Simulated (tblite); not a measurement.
# PhSiCl2SBu (C10H14Cl2SSi): conformers and averaged spectra

Programs: PySCF 2.14.0 with density-fitted response routines of our own, and tblite 0.8.0. All values are computed, except where a source is named. Atoms count from 0 throughout.

## (1) The molecule as given

28 atoms, charge 0, multiplicity 1; geometry from: MMFF94s geometry.

Bonds of the start (Å): C0–C1 1.52, C0–H14 1.11, C0–H15 1.10, C0–H16 1.09, C10–C11 1.39, C10–H24 1.09, C11–C12 1.39, C11–H25 1.09, C12–C13 1.41, C12–H26 1.09, C13–H27 1.09, C1–C2 1.51, C1–H17 1.10, C1–H18 1.10, C2–C3 1.53, C2–H19 1.10, C2–H20 1.11, C3–H21 1.09, C3–H22 1.10, C3–S4 1.80, C8–C13 1.41, C8–C9 1.41, C9–C10 1.39, C9–H23 1.09 and more.

## (2) GFN2-xTB relaxation, conformer 1

The job: settings as JSON, then the geometry in Å.

```
{"job": {"xc": "GFN2-xTB", "basis": "xTB", "kind": "relax"}, "charge": 0, "multiplicity": 1}
C      2.651500     1.237500     1.851200
C      2.605800     0.021800     0.939800
C      1.865800     0.297300    -0.347500
C      1.822300    -0.931400    -1.252300
S      0.915900    -0.616400    -2.776800
Si    -1.068600    -1.306200    -2.409400
Cl    -1.103300    -3.321700    -2.134500
Cl    -2.305900    -0.890600    -3.960500
C     -1.788600    -0.482100    -0.900600
C     -1.911500    -1.141000     0.343000
C     -2.435000    -0.492300     1.458800
C     -2.855400     0.829500     1.373200
C     -2.752300     1.511800     0.171700
C     -2.218800     0.863900    -0.964500
H      1.626500     1.563700     2.124200
H      3.183600     1.017200     2.787500
H      3.144500     2.082600     1.361500
H      3.636700    -0.297700     0.724900
H      2.130500    -0.807500     1.490700
H      2.351700     1.130700    -0.872400
H      0.837300     0.635600    -0.101900
H      2.845800    -1.210800    -1.519800
H      1.404200    -1.788400    -0.698700
H     -1.595600    -2.181800     0.461500
H     -2.512000    -1.017100     2.409300
H     -3.269900     1.333900     2.250200
H     -3.071900     2.549300     0.090000
H     -2.154400     1.437500    -1.884500
```

Started as:

```bash
OMP_NUM_THREADS=1 python ens_run.py task.json out
```

The driver reads the study from task.json and runs its stages one after another.

Q: Estimate the wall time of this first job on 1 thread of Intel Xeon 6975P-C, shared host.

About 3.6 s.
